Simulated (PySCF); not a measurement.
# C4H11OSi: the cost of one run

Programs: PySCF 2.14.0, with routines of our own; each step states its level. All values are computed. Atoms count from 0.

## (1) The system as given

17 atoms, charge 0, multiplicity 2; geometry from: GFN2-xTB.

## (2) Open-shell or spin-flip excitations: unrestricted TDDFT BHandHLYP/def2-SVPD

What the job is given:

```
{"job": {"kind": "uabs", "xc": "BHandHLYP", "basis": "def2-SVPD", "nstates": 10, "tda": false}, "charge": 0, "multiplicity": 2}
C      0.229848    -0.829876     1.093285
C     -0.216487     0.028851    -0.094287
C     -1.321581    -0.708299    -0.847453
C     -0.764417     1.354357     0.434930
Si     1.287399     0.308571    -1.258586
O      2.546929     1.000419    -0.492138
H     -0.613124    -1.025129     1.757042
H      1.000601    -0.324739     1.674478
H      0.622151    -1.789285     0.758762
H     -0.961225    -1.661786    -1.228742
H     -2.168439    -0.904846    -0.189305
H     -1.674922    -0.118544    -1.690623
H      0.007445     1.911861     0.962563
H     -1.588693     1.177751     1.127070
H     -1.131709     1.973302    -0.381109
H      1.721413    -0.955989    -1.862436
H      3.017814     0.575410     0.226638
```

With the program's defaults for keys left out, this is: unrestricted TDDFT BHandHLYP/def2-SVPD, vertical, gas phase, core orbitals frozen in the response.

Command:

```bash
> OMP_NUM_THREADS=1 python excited_run.py task.json out
```

One launch serves the whole session: the jobs run in the order shown.

**Question.** How long does this first job take on 1 thread of AMD EPYC 9R05, shared host, and how much memory does it need?

About 39 s, with a peak of 0.76 GiB.
